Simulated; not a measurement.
CH4BrClSi, SMILES C[SiH](Cl)Br: vertical energies of changing the electron count, run with the DFT code, driven from Python.

The script reads `ch4brclsi.xyz`:
```text
8

C    -0.23070    0.92390    0.13640
Si    0.27990   -0.75270   -0.22390
Cl    1.59070   -1.33540    1.19680
Br   -1.38170   -2.10630   -0.19980
H    -0.99020    1.30720   -0.64820
H    -0.76990    1.05830    1.09900
H     0.58900    1.67120    0.12890
H     1.00500   -0.82320   -1.54510
```

Script `ip.py`:
```python
"""Vertical ionisation energy and electron affinity of CH4BrClSi."""

from dataclasses import dataclass

import dft as az


@dataclass
class RunConfig:
    basis_set: str = "def2-SVPD"
    xc: str = "pbe0"


opts = RunConfig()


def energy(molecule, charge=0, unpaired=0):
    calc = molecule.calculation().basis(gaussian=opts.basis_set).functional(opts.xc)
    if charge:
        calc = calc.charge(charge)
    if unpaired:
        calc = calc.spin("collinear", total=unpaired)
    return calc.run().report["free_energy_ev"]

molecule = az.Crystal.molecule_from_extxyz("ch4brclsi.xyz")

# delta-SCF style differences, no relaxation
parent = energy(molecule, 0, 0)
cation = energy(molecule, 1, 1)
print(f"E(N)   = {parent:.5f} eV")
print(f"E(N-1) = {cation:.5f} eV  (1 unpaired)")
print(f"vertical ionisation energy {cation - parent:.3f} eV")
anion = energy(molecule, -1, 1)
print(f"E(N+1) = {anion:.5f} eV  (1 unpaired)")
print(f"vertical electron affinity {parent - anion:.3f} eV" + ("" if anion < parent else " (unbound in this basis)"))
print(f"fundamental gap IP - EA = {cation + anion - 2 * parent:.3f} eV")
```

What does it cost to change the electron count at this fixed geometry?

At this unrelaxed geometry removing an electron costs 10.66 eV and an added one is unbound in this basis (by 1.29 eV).

What the script printed:

```console
$ python ip.py
E(N)   = -91519.54713 eV
E(N-1) = -91508.88385 eV  (1 unpaired)
vertical ionisation energy 10.663 eV
E(N+1) = -91518.25892 eV  (1 unpaired)
vertical electron affinity -1.288 eV (unbound in this basis)
fundamental gap IP - EA = 11.951 eV
```

Caveats:
- Total energies depend on the basis set; only differences at equal settings carry meaning.
- The geometry is a force-field or estimated start, not a minimum of this method, and the basis set is short of its limit. All parts are taken at fixed geometry, without zero-point energy. At an unrelaxed start these energies can be a whole eV from those at the minimum, and a small affinity can change sign.
- A negative electron affinity means that the anion is unbound here; its size hangs on the basis and tends to about zero as the basis grows, and so does its part in any gap built on it.
- Finished in 84 s on 1 thread of Intel(R) Xeon(R) Processor @ 2.30GHz, on a shared host, peak memory 0.72 GiB.
